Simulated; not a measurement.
# Sn3GeTe4: what a guessed cell relaxes into, part 2 of 3

Where does this trial cell of Sn3GeTe4 go when cell and atoms are let free?

DFT PBE, scalar-relativistic, plane waves, PAW. The steps go on from the part before.

### 3 Final relaxation

Contents of input.yaml:

```yaml
crystal:
  lattice:
    - [6.2296855, 0.0, 0.0]
    - [0.0, 6.2296855, 0.0]
    - [0.0, 0.0, 6.2296855]
  atoms:
    - { symbol: Sn, position: [0.5, 0.0, 0.5] }
    - { symbol: Sn, position: [0.0, 0.5, 0.5] }
    - { symbol: Sn, position: [0.5, 0.5, 0.0] }
    - { symbol: Ge, position: [0.0, 0.0, 0.0] }
    - { symbol: Te, position: [0.5, 0.5, 0.5] }
    - { symbol: Te, position: [0.0, 0.5, 0.0] }
    - { symbol: Te, position: [0.5, 0.0, 0.0] }
    - { symbol: Te, position: [0.0, 0.0, 0.5] }
basis:
  ecutwfc: 420
kpoints:
  mp_grid: { grid: [6, 6, 6] }
hamiltonian:
  xc: pbe
scf:
  occupations: { method: gaussian, width: 0.01 }
output:
  forces: true
  stress: true
  eigenvalues: true
  write_density: true
  write_potential: true
  elf: true
  volumetric_format: npy
relax:
  adjacent_minimum: "off"
  f_tol: 0.01
  max_steps: 80
  cell: { stress_tol: 0.05 }
```

Started as:

```sh
$ dft run input.yaml --threads 1 --pin off --max-ram 2560MiB --backend cpu --events-out ev --progress --plain --runs-dir out
```

The log of the run:

```text
Warning: RAYON_NUM_THREADS=1 ignored (pool sized by the plan → 1); use --threads N
Engine: dft, x86_64-unknown-linux-gnu
Pseudopotentials: kind: paw
Pseudopotential: Sn, paw, valence charge 14, recommended cutoff 420 eV (normal), Sn.paw
Pseudopotential: Ge, paw, valence charge 14, recommended cutoff 420 eV (normal), Ge.paw
Pseudopotential: Te, paw, valence charge 16, recommended cutoff 420 eV (normal), Te.paw
Functional definition: PBE
  parameter kappa = 0.804
  parameter beta = 0.06672455060314922
  exchange = pbe_x(kappa = kappa, mu = beta*pi^2/3)
  correlation = pbe_c(beta = beta)
Crystal: 8 atoms, lattice volume = 241.768 Å³
Basis set: ecut = 420 eV, 4729 PW (Γ), exchange–correlation on 90×90×90 points (8 copies of the dense FFT grid, shifted against one another)
Bands: 72, of which v1, the nominal top of the filled ones, is band 60 counted from 1 (59 counted from 0)
Symmetry: 48 space group operations
Space group: Pm-3m (ITA 221), of the structure as read, at distance tolerance 6.2e-5 Å
k-points: 20 of 216
Non-local potential: Sn, projectors of the file, l = 0: 2, l = 1: 2, l = 2: 2, l = 3: 2
Non-local potential: Ge, projectors of the file, l = 0: 2, l = 1: 2, l = 2: 3, l = 3: 1
Non-local potential: Te, projectors of the file, l = 0: 2, l = 1: 2, l = 2: 2, l = 3: 2
PAW form: soft (Blöchl's): semilocal exchange-correlation on the pseudo side does not see the compensation charge
PAW one-centre angular grid: Sn, 590 points (default); XC on 64 Gauss nodes
PAW one-centre angular grid: Ge, 590 points (default); XC on 64 Gauss nodes
PAW one-centre angular grid: Te, 590 points (default); XC on 64 Gauss nodes
Initial density: superposition of atomic densities (neutral atoms: chi_scale 0, normalization atom), corrected by the library's trained network
Initial wavefunctions: pseudopotential atomic-orbital guess
Functional: x = pbe(κ = 0.804, μ = 0.2195149727645171), c = pbe(β = 0.06672455060314922)
SCF iter   1: F=—  HF=-50289.091718 eV  |F-HF|=—  |Δ(HF+E_count)|=         —  Δρ=1.03e-3  dr2=1.04e-2  ethr=1.77e-3  ⟨swp⟩=7.3  Hψ=5729  notcnv=0  defer=1
preconditioner: auto → Resta (q_TF=auto, 2.428 Å⁻¹)  ε∞=4.5  [insulator: Δε(μ)=0.129 eV  Ē_g=8.048 eV  σ=0.010 eV  W_gap=1.00  n_scr=56 (ndim 8)  ℏωp=15.1 eV  f_vac=0.009  D(μ)=0.00/eV (n_scr^D=0)  ε∞_Penn≈4.5]
SCF iter   2: F=—  HF=-50289.085419 eV  |F-HF|=—  |Δ(HF+E_count)|=   6.30e-3  Δρ=5.73e-4  dr2=1.70e-3  ethr=8.66e-6  ⟨swp⟩=3.0  Hψ=3024  notcnv=0  defer=122
SCF iter   3: F=—  HF=-50289.085267 eV  |F-HF|=—  |Δ(HF+E_count)|=   1.52e-4  Δρ=1.57e-4  dr2=9.41e-5  ethr=1.42e-6  ⟨swp⟩=2.5  Hψ=2220  notcnv=0  defer=122
SCF iter   4: F=—  HF=-50289.085266 eV  |F-HF|=—  |Δ(HF+E_count)|=   6.41e-7  Δρ=7.64e-5  dr2=1.40e-5  ethr=7.84e-8  ⟨swp⟩=2.1  Hψ=1761  notcnv=0  defer=122
SCF iter   5: F=—  HF=-50289.085273 eV  |F-HF|=—  |Δ(HF+E_count)|=   6.65e-6  Δρ=2.22e-5  dr2=1.17e-6  ethr=1.17e-8  ⟨swp⟩=2.0  Hψ=2133  notcnv=0  defer=122
SCF iter   6: F=—  HF=-50289.085273 eV  |F-HF|=—  |Δ(HF+E_count)|=   4.02e-7  Δρ=9.82e-6  dr2=2.02e-7  ethr=9.76e-10  ⟨swp⟩=2.0  Hψ=2515  notcnv=0  defer=122
SCF iter   7: F=-50289.085273 eV  HF=-50289.085273 eV  |F-HF|=7.81e-9  |Δ(HF+E_count)|=   5.25e-8  Δρ=2.72e-6  dr2=1.68e-8  ethr=8.33e-11  ⟨swp⟩=15.2  Hψ=11000  notcnv=0
SCF 1 converged in 7 iterations: F = -50289.085273 eV  dr2 = 1.68e-8
relax step   1: F+E_penalty+E_count = -50289.08527269 eV  Δ(F+E_penalty+E_count) = +0.000e0 eV  max|allowed force component| = 2.703e-28 eV/Å  Δτ_max = 0.0000 Å  P = +2.032 GPa  Ω = 241.768 Å³  (7 SCF iters, dr2 threshold 1.00e-7 eV, accepted)
Crystal: 8 atoms, lattice volume = 258.708 Å³
Basis set: ecut = 420 eV, 5041 PW (Γ), exchange–correlation on 90×90×90 points (8 copies of the dense FFT grid, shifted against one another)
Initial density: handed on by an earlier stage of this run
Initial wavefunctions: those handed on with the density
iter 1 solved again at ethr=2.06e-5 eV; its pass at ethr=3.10e-3 eV (dr2=2.47e-2 eV) is discarded
SCF iter   1: F=—  HF=-50289.132808 eV  |F-HF|=—  |Δ(HF+E_count)|=         —  Δρ=1.93e-3  dr2=2.34e-2  ethr=2.06e-5  ⟨swp⟩=3.8  Hψ=7320  notcnv=0
preconditioner: auto → Resta (q_TF=auto, 2.400 Å⁻¹)  ε∞=4.5  [insulator: Δε(μ)=0.158 eV  Ē_g=7.752 eV  σ=0.010 eV  W_gap=1.00  n_scr=56 (ndim 8)  ℏωp=14.6 eV  f_vac=0.019  D(μ)=0.00/eV (n_scr^D=0)  ε∞_Penn≈4.5]
SCF iter   2: F=—  HF=-50289.128332 eV  |F-HF|=—  |Δ(HF+E_count)|=   4.48e-3  Δρ=9.09e-4  dr2=4.39e-3  ethr=1.95e-5  ⟨swp⟩=3.0  Hψ=2044  notcnv=0
SCF iter   3: F=—  HF=-50289.127929 eV  |F-HF|=—  |Δ(HF+E_count)|=   4.02e-4  Δρ=3.24e-4  dr2=4.86e-4  ethr=3.66e-6  ⟨swp⟩=2.1  Hψ=2034  notcnv=0
SCF iter   4: F=—  HF=-50289.128082 eV  |F-HF|=—  |Δ(HF+E_count)|=   1.53e-4  Δρ=1.37e-4  dr2=6.42e-5  ethr=4.05e-7  ⟨swp⟩=2.4  Hψ=2220  notcnv=0
SCF iter   5: F=—  HF=-50289.128089 eV  |F-HF|=—  |Δ(HF+E_count)|=   6.60e-6  Δρ=3.86e-5  dr2=5.57e-6  ethr=5.35e-8  ⟨swp⟩=2.0  Hψ=2240  notcnv=0
SCF iter   6: F=-50289.128097 eV  HF=-50289.128096 eV  |F-HF|=1.17e-6  |Δ(HF+E_count)|=   6.88e-6  Δρ=1.32e-5  dr2=3.77e-7  ethr=6.67e-10  ⟨swp⟩=13.3  Hψ=12767  notcnv=0
the search or the solves at the SCF's close seem to have found levels that the self-consistency loop had missed (the run counts 3). By its estimate they hold under 1e-12 electrons; where the run keeps them, the occupations were computed again with them
SCF 2 converged in 6 iterations: F = -50289.128097 eV  dr2 = 3.77e-7
relax step   2: F+E_penalty+E_count = -50289.12809713 eV  Δ(F+E_penalty+E_count) = -4.282e-2 eV  max|allowed force component| = 2.131e-29 eV/Å  Δτ_max = 0.0000 Å  P = -0.979 GPa  Ω = 258.708 Å³  energy of the carried Pulay correction = -3.006e-3 eV  (6 SCF iters, dr2 threshold 8.00e-7 eV, accepted)
Crystal: 8 atoms, lattice volume = 252.945 Å³
Basis set: ecut = 420 eV, 4945 PW (Γ), exchange–correlation on 90×90×90 points (8 copies of the dense FFT grid, shifted against one another)
iter 1 solved again at ethr=2.02e-6 eV; its pass at ethr=3.10e-3 eV (dr2=2.42e-3 eV) is discarded
SCF iter   1: F=—  HF=-50289.148936 eV  |F-HF|=—  |Δ(HF+E_count)|=         —  Δρ=6.18e-4  dr2=2.30e-3  ethr=2.02e-6  ⟨swp⟩=4.2  Hψ=6736  notcnv=0
preconditioner: auto → Resta (q_TF=auto, 2.409 Å⁻¹)  ε∞=4.6  [insulator: Δε(μ)=0.193 eV  Ē_g=7.833 eV  σ=0.010 eV  W_gap=1.00  n_scr=56 (ndim 8)  ℏωp=14.8 eV  f_vac=0.011  D(μ)=0.00/eV (n_scr^D=0)  ε∞_Penn≈4.6]
SCF iter   2: F=—  HF=-50289.148473 eV  |F-HF|=—  |Δ(HF+E_count)|=   4.63e-4  Δρ=2.93e-4  dr2=4.40e-4  ethr=1.91e-6  ⟨swp⟩=2.0  Hψ=1753  notcnv=0
SCF iter   3: F=—  HF=-50289.148415 eV  |F-HF|=—  |Δ(HF+E_count)|=   5.75e-5  Δρ=1.01e-4  dr2=4.49e-5  ethr=3.67e-7  ⟨swp⟩=2.0  Hψ=2061  notcnv=0
SCF iter   4: F=—  HF=-50289.148423 eV  |F-HF|=—  |Δ(HF+E_count)|=   7.63e-6  Δρ=4.34e-5  dr2=6.52e-6  ethr=3.74e-8  ⟨swp⟩=2.0  Hψ=2213  notcnv=0
SCF iter   5: F=-50289.148424 eV  HF=-50289.148423 eV  |F-HF|=4.79e-7  |Δ(HF+E_count)|=   2.34e-7  Δρ=1.22e-5  dr2=5.77e-7  ethr=6.67e-10  ⟨swp⟩=10.8  Hψ=10988  notcnv=0
SCF 3 converged in 5 iterations: F = -50289.148424 eV  dr2 = 5.77e-7
relax step   3: F+E_penalty+E_count = -50289.14842365 eV  Δ(F+E_penalty+E_count) = -2.033e-2 eV  max|allowed force component| = 3.169e-29 eV/Å  Δτ_max = 0.0000 Å  P = -0.077 GPa  Ω = 252.945 Å³  energy of the carried Pulay correction = -2.006e-3 eV  (5 SCF iters, dr2 threshold 8.00e-7 eV, accepted)
Crystal: 8 atoms, lattice volume = 252.465 Å³
iter 1 solved again at ethr=2.71e-8 eV; its pass at ethr=3.10e-3 eV (dr2=3.25e-5 eV) is discarded
SCF iter   1: F=—  HF=-50289.148616 eV  |F-HF|=—  |Δ(HF+E_count)|=         —  Δρ=5.49e-5  dr2=1.77e-5  ethr=2.71e-8  ⟨swp⟩=3.0  Hψ=6332  notcnv=0
preconditioner: auto → Resta (q_TF=auto, 2.410 Å⁻¹)  ε∞=4.5  [insulator: Δε(μ)=0.187 eV  Ē_g=7.846 eV  σ=0.010 eV  W_gap=1.00  n_scr=56 (ndim 8)  ℏωp=14.8 eV  f_vac=0.011  D(μ)=0.00/eV (n_scr^D=0)  ε∞_Penn≈4.5]
SCF iter   2: F=—  HF=-50289.148639 eV  |F-HF|=—  |Δ(HF+E_count)|=   2.24e-5  Δρ=2.84e-5  dr2=4.01e-6  ethr=1.47e-8  ⟨swp⟩=2.0  Hψ=1695  notcnv=0
SCF iter   3: F=—  HF=-50289.148620 eV  |F-HF|=—  |Δ(HF+E_count)|=   1.94e-5  Δρ=1.22e-5  dr2=6.64e-7  ethr=3.34e-9  ⟨swp⟩=2.0  Hψ=2224  notcnv=0
SCF iter   4: F=—  HF=-50289.148620 eV  |F-HF|=—  |Δ(HF+E_count)|=   2.85e-7  Δρ=5.08e-6  dr2=1.00e-7  ethr=5.53e-10  ⟨swp⟩=2.0  Hψ=2233  notcnv=0
SCF iter   5: F=-50289.148620 eV  HF=-50289.148620 eV  |F-HF|=4.70e-9  |Δ(HF+E_count)|=   6.29e-8  Δρ=1.14e-6  dr2=5.23e-9  ethr=1.24e-11  ⟨swp⟩=7.0  Hψ=8804  notcnv=0
SCF 4 converged in 5 iterations: F = -50289.148620 eV  dr2 = 5.23e-9
relax step   4: F+E_penalty+E_count = -50289.14861986 eV  Δ(F+E_penalty+E_count) = -1.962e-4 eV  max|allowed force component| = 1.102e-28 eV/Å  Δτ_max = 0.0000 Å  P = +0.003 GPa  Ω = 252.465 Å³  energy of the carried Pulay correction = -1.922e-3 eV  (5 SCF iters, dr2 threshold 1.48e-8 eV, accepted)
Initial wavefunctions: pseudopotential atomic-orbital guess (no wavefunctions were taken with the density)
iter 1 solved again at ethr=1.82e-7 eV; its pass at ethr=3.10e-3 eV (dr2=2.18e-4 eV) is discarded
SCF iter   1: F=—  HF=-50289.140838 eV  |F-HF|=—  |Δ(HF+E_count)|=         —  Δρ=4.73e-4  dr2=1.40e-5  ethr=1.82e-7  ⟨swp⟩=4.0  Hψ=9735  notcnv=0
preconditioner: auto → Resta (q_TF=auto, 2.410 Å⁻¹)  ε∞=4.5  [insulator: Δε(μ)=0.187 eV  Ē_g=7.847 eV  σ=0.010 eV  W_gap=1.00  n_scr=56 (ndim 8)  ℏωp=14.8 eV  f_vac=0.011  D(μ)=0.00/eV (n_scr^D=0)  ε∞_Penn≈4.5]
SCF iter   2: F=—  HF=-50289.148089 eV  |F-HF|=—  |Δ(HF+E_count)|=   7.25e-3  Δρ=2.39e-4  dr2=3.15e-6  ethr=1.17e-8  ⟨swp⟩=2.0  Hψ=1881  notcnv=0
SCF iter   3: F=—  HF=-50289.150473 eV  |F-HF|=—  |Δ(HF+E_count)|=   2.38e-3  Δρ=2.15e-5  dr2=7.03e-8  ethr=2.63e-9  ⟨swp⟩=2.0  Hψ=1832  notcnv=0
SCF iter   4: F=—  HF=-50289.150492 eV  |F-HF|=—  |Δ(HF+E_count)|=   1.88e-5  Δρ=2.67e-6  dr2=1.10e-8  ethr=5.86e-11  ⟨swp⟩=2.0  Hψ=2239  notcnv=0
SCF iter   5: F=—  HF=-50289.150492 eV  |F-HF|=—  |Δ(HF+E_count)|=   1.65e-7  Δρ=8.22e-7  dr2=2.96e-9  ethr=9.18e-12  ⟨swp⟩=2.0  Hψ=2207  notcnv=0
SCF iter   6: F=—  HF=-50289.150492 eV  |F-HF|=—  |Δ(HF+E_count)|=  1.96e-10  Δρ=4.66e-7  dr2=8.79e-10  ethr=2.47e-12  ⟨swp⟩=2.0  Hψ=2195  notcnv=0
SCF iter   7: F=-50289.150492 eV  HF=-50289.150492 eV  |F-HF|=4.37e-11  |Δ(HF+E_count)|=   2.73e-9  Δρ=5.94e-8  dr2=4.33e-12  ethr=1.00e-12  ⟨swp⟩=5.3  Hψ=7092  notcnv=0
SCF 5 converged in 7 iterations: F = -50289.150492 eV  dr2 = 4.33e-12
relax step   5: F+E_penalty+E_count = -50289.15049226 eV  Δ(F+E_penalty+E_count) = -1.872e-3 eV  max|allowed force component| = 1.054e-28 eV/Å  Δτ_max = 0.0000 Å  P = +0.001 GPa  Ω = 252.465 Å³  stress off target by 9.40e-4 GPa  SCF on the basis re-selected at this cell (its energy is not comparable with the rows above)  (7 SCF iters)
basis re-selected at this cell: Δ(F+E_penalty+E_count) = -1.872e-3 eV, ΔP = -0.002 GPa vs the last step (what re-selecting the basis moved, of the pressure what is left beyond the Pulay correction that the steps carried, after the strain that the cell walked since its last selection, with what the two solves' SCF thresholds leave and, on support functions, any second-order correction that the steps lacked; it is no measure of the basis error at this ecutwfc). This SCF's stress stands 9.40e-4 GPa from its target on what of the cell is left free (relax.cell.stress_tol is 5.00e-2 GPa) and its largest allowed force component is 1.05e-28 eV/Å (relax.f_tol is 1.00e-2 eV/Å): within both
SCF converged after 7 iterations
Free energy (F): -50289.150492 eV
Harris-Foulkes:  -50289.150492 eV  (|F-HF|=4.37e-11)
Internal energy: -50289.150492 eV  (E = F + TS)
E sigma→0 (E₀):  -50289.150492 eV
Fermi energy:    9.041839 eV
--- Per-component energies (eV) ---
  E_band       = -1520.891852
  E_kinetic    = 1383.674427
  E_local      = -10252.833710  (includes V_loc(G=0)·N_el)
  E_nonlocal   = -926.537981
  E_hartree    = 5958.026434
  E_xc         = -1720.531339
  E_vxc        = -767.979466  (∫ρ·V_xc dr)
  E_paw        = -33063.321309  (= ΣΔE_a)
  E_vpaw       = -2873.267479  (= ΣTr[D̂ρ^β])
  E_aug_tail   = -0.000431  (compensation charges beyond the density's cutoff)
  E_ewald      = -11667.626582
  E_smearing   = -0.000000  (= −TS)
  E_closure    = -0.000000  (closes the sum)
  Σ components = -50289.150492   (vs F -50289.150492, Δ=0.00e0)
--- Forces (eV/Å), atoms counted from 1 ---
  atom   1  Sn    -0.00000000     0.00000000    -0.00000000
  atom   2  Sn     0.00000000    -0.00000000    -0.00000000
  atom   3  Sn     0.00000000    -0.00000000    -0.00000000
  atom   4  Ge     0.00000000    -0.00000000    -0.00000000
  atom   5  Te    -0.00000000    -0.00000000    -0.00000000
  atom   6  Te     0.00000000     0.00000000     0.00000000
  atom   7  Te     0.00000000    -0.00000000    -0.00000000
  atom   8  Te     0.00000000    -0.00000000     0.00000000
  max |Σ_I F_I| component: 9.90e-29 eV/Å
--- Stress (GPa, compression-positive) ---
        0.000940      -0.000000       0.000000
       -0.000000       0.000940      -0.000000
        0.000000      -0.000000       0.000940
  P = ⅓ Tr σ = 0.0009 GPa (0.009 kbar)
--- Band table (eV; the first three rows and the last of 20) ---
  k-point 0: bands = ["-27.9616", "-27.9616", "-27.9588", "-27.9588", "-27.9581", "-27.9576", "-27.9576", "-27.9576", "-27.9561", "-27.9554", "-27.9554", "-27.9548", "-27.9548", "-27.9548", "-27.9544", "-27.9544", "-27.9544", "-27.9535", "-27.9535", "-27.9535", "-16.4047", "-16.4047", "-16.4033", "-16.4033", "-16.4033", "-12.8529", "-12.8436", "-12.8436", "-12.8335", "-12.8335", "-12.8332", "-12.8332", "-12.8332", "-12.8291", "-12.8247", "-12.8247", "-12.8247", "-12.8209", "-12.8209", "-12.8209", "-3.5997", "-2.0984", "-2.0497", "-2.0497", "1.5318", "2.6333", "2.6333", "3.6634", "3.6634", "3.6634", "4.1641", "5.4386", "5.4386", "5.4386", "5.4689", "5.4689", "5.4689", "7.0155", "7.0155", "7.0155", "11.4054", "11.4054", "11.4054", "12.1235", "12.1235", "12.1235", "13.5169", "13.5169", "13.5169", "13.9561", "13.9561", "13.9561"]
  k-point 1: bands = ["-27.9616", "-27.9615", "-27.9588", "-27.9588", "-27.9582", "-27.9576", "-27.9576", "-27.9576", "-27.9560", "-27.9554", "-27.9554", "-27.9548", "-27.9547", "-27.9547", "-27.9545", "-27.9545", "-27.9544", "-27.9535", "-27.9535", "-27.9535", "-16.4047", "-16.4047", "-16.4033", "-16.4033", "-16.4033", "-12.8518", "-12.8435", "-12.8427", "-12.8346", "-12.8336", "-12.8331", "-12.8324", "-12.8324", "-12.8299", "-12.8247", "-12.8247", "-12.8247", "-12.8218", "-12.8218", "-12.8209", "-3.5227", "-2.2104", "-2.0516", "-2.0285", "1.3949", "2.3532", "2.4297", "3.7502", "3.7502", "3.7700", "4.2598", "5.2767", "5.2767", "5.5358", "5.5358", "5.9664", "6.0043", "6.8755", "6.8755", "7.5531", "11.1021", "11.4978", "11.7558", "11.7558", "12.1620", "12.1620", "12.5725", "13.0083", "13.4475", "13.4475", "13.5395", "13.9997"]
  k-point 2: bands = ["-27.9615", "-27.9614", "-27.9588", "-27.9587", "-27.9582", "-27.9576", "-27.9575", "-27.9575", "-27.9559", "-27.9555", "-27.9554", "-27.9548", "-27.9546", "-27.9546", "-27.9544", "-27.9544", "-27.9544", "-27.9538", "-27.9538", "-27.9535", "-16.4047", "-16.4047", "-16.4033", "-16.4033", "-16.4033", "-12.8490", "-12.8431", "-12.8403", "-12.8375", "-12.8340", "-12.8330", "-12.8317", "-12.8303", "-12.8303", "-12.8250", "-12.8250", "-12.8248", "-12.8240", "-12.8240", "-12.8209", "-3.2989", "-2.5529", "-1.9986", "-1.9839", "1.1466", "1.9320", "2.3318", "3.1526", "4.0017", "4.0017", "4.8636", "4.8636", "5.4787", "5.7683", "5.7683", "6.5308", "6.5308", "7.1103", "7.2591", "8.2709", "9.8429", "10.8807", "11.2214", "11.7733", "12.3104", "12.3104", "12.6696", "12.6696", "12.7446", "12.8436", "13.1853", "13.1853"]
  k-point 19: bands = ["-27.9614", "-27.9614", "-27.9585", "-27.9585", "-27.9585", "-27.9575", "-27.9575", "-27.9575", "-27.9555", "-27.9555", "-27.9555", "-27.9548", "-27.9545", "-27.9545", "-27.9541", "-27.9541", "-27.9541", "-27.9540", "-27.9540", "-27.9540", "-16.4048", "-16.4048", "-16.4033", "-16.4033", "-16.4033", "-12.8406", "-12.8406", "-12.8406", "-12.8396", "-12.8396", "-12.8396", "-12.8279", "-12.8279", "-12.8279", "-12.8276", "-12.8243", "-12.8243", "-12.8243", "-12.8240", "-12.8240", "-2.4014", "-2.3034", "-2.3034", "-2.3034", "0.1384", "0.8130", "0.8130", "0.8130", "7.3210", "7.3210", "7.3210", "7.3475", "7.3475", "7.3475", "7.4372", "7.4372", "8.1155", "8.9482", "8.9482", "8.9482", "9.1349", "9.2128", "9.2128", "9.2128", "9.2934", "9.2934", "9.2934", "9.4698", "9.4698", "9.5117", "9.5117", "9.5117"]
--- Relaxed structure (4 steps of the walk, 4 accepted, 1 SCFs on fresh bases) ---
  F+E_penalty+E_count = -50289.15049226 eV   max|allowed force component| = 1.054e-28 eV/Å   (the final SCF, on the basis selected at the relaxed cell)
  cell:  # Å, volume = 252.4653 Å³
    - [6.320244656921451, 3.2098832406453932e-34, 1.2839532962581572e-34]
    - [3.2098832406453932e-34, 6.320244656921451, 0.0]
    - [1.2839532962581572e-34, 0.0, 6.320244656921451]
  atoms:
    - { symbol: Sn, position: [0.49999999999999994, 2.576280328036393e-35, 0.49999999999999994] }
    - { symbol: Sn, position: [-5.126797852702967e-34, 0.49999999999999994, 0.49999999999999994] }
    - { symbol: Sn, position: [0.49999999999999994, 0.49999999999999994, -8.501725082370632e-35] }
    - { symbol: Ge, position: [4.353913754305804e-34, -1.5457681967791456e-35, 3.8644204919837867e-35] }
    - { symbol: Te, position: [0.49999999999999994, 0.49999999999999994, 0.49999999999999994] }
    - { symbol: Te, position: [5.384425885495156e-34, 0.49999999999999994, 1.803396229597807e-35] }
    - { symbol: Te, position: [0.49999999999999994, 5.152560655814097e-36, -6.440700819976571e-35] }
    - { symbol: Te, position: [1.2623773607046399e-34, 1.2881401639969218e-34, 0.49999999999999994] }
```

Wall time 3.8 min (1 thread of Intel Xeon at 2.50GHz (Skylake/Cascade Lake), shared host); peak memory 0.69 GiB.

Relaxation path:

| step | energy from step 1 (eV/cell) | largest force component (eV/Å) | pressure (GPa) | volume (Å³) |
| --- | --- | --- | --- | --- |
| 1 | 0.0000 | 0.0000 | 2.03 | 241.77 |
| 2 | -0.0428 | 0.0000 | -0.98 | 258.71 |
| 3 | -0.0632 | 0.0000 | -0.08 | 252.95 |
| 4 | -0.0633 | 0.0000 | 0.00 | 252.47 |
| 5 | -0.0652 | 0.0000 | 0.00 | 252.47 |

Step 1 is the start. Step 5 repeats the geometry before it on a plane-wave basis chosen anew for that cell, so its energy need not be comparable with the rows above.

|  | before | after | change |
| --- | --- | --- | --- |
| a (Å) | 6.230 | 6.320 | +1.5 % |
| b (Å) | 6.230 | 6.320 | +1.5 % |
| c (Å) | 6.230 | 6.320 | +1.5 % |
| volume (Å³/atom) | 30.22 | 31.56 | +4.4 % |
| shortest distance (Å) | 3.115 | 3.160 | +1.5 % |
| space group (0.01 Å) | Pm-3m | Pm-3m | same |

The run keeps the 48 symmetry operations of the start, so it could not have lowered the symmetry.

Density in a lattice plane of the grid's cell (edges 6.32 and 6.32 Å, at 0.000 of the third edge), which holds Sn and Ge and Te.

Ten even steps from ' ' (0.05 e/Å³) to '@' (56.22 e/Å³):
```
--..                  ..::..                  ..
                                                
                                                
                                                
                                                
                                                
                                                
                                                
::..                  ......                  ..
--::..                ::::::                ..::
::..                  ......                  ..
                                                
                                                
                                                
                                                
                                                
                                                
                                                
--..                  ..::..                  ..
@@==                ..::--::..                ==
```
Columns run along the first of these edges and rows up along the second, over one cell in 24 and 20 even steps from the bottom left corner. Atoms in the plane (fractional): Sn at (0.50, 0.50), Ge at (0.00, 0.00), Te at (0.50, 1.00), Te at (0.00, 0.50).

ELF in the same plane.

Ten even steps from '0' (0.00) to '9' (0.63):
```
014666799741014799766641
456665589875457898556665
666643369998889996334666
665421136899999863112456
776421112467776421112467
999863112455555421136899
889996334555555543369998
457898545553235554589875
014799755520002555799741
002799755510001555799720
014799755520002555799741
457898545553235554589875
889996334555555543369998
999863112455555421136899
776421112467776421112467
665421136899999863112456
666643369998889996334666
456665589875457898556665
014666799741014799766641
503676799720002799767630
```
Columns run along the first of these edges and rows up along the second, over one cell in 24 and 20 even steps from the bottom left corner. Atoms in the plane (fractional): Sn at (0.50, 0.50), Ge at (0.00, 0.00), Te at (0.50, 1.00), Te at (0.00, 0.50).

Both are smooth fields of the valence electrons: close to the nuclei they are not physical.

The highest ELF values outside the cores: 0.65 beside Te, off the lines to its neighbours, 1.3 Å from Te; 0.64 on the Te–Sn line, 1.3 Å from Te.

(Part 2 of 3 ends here.)
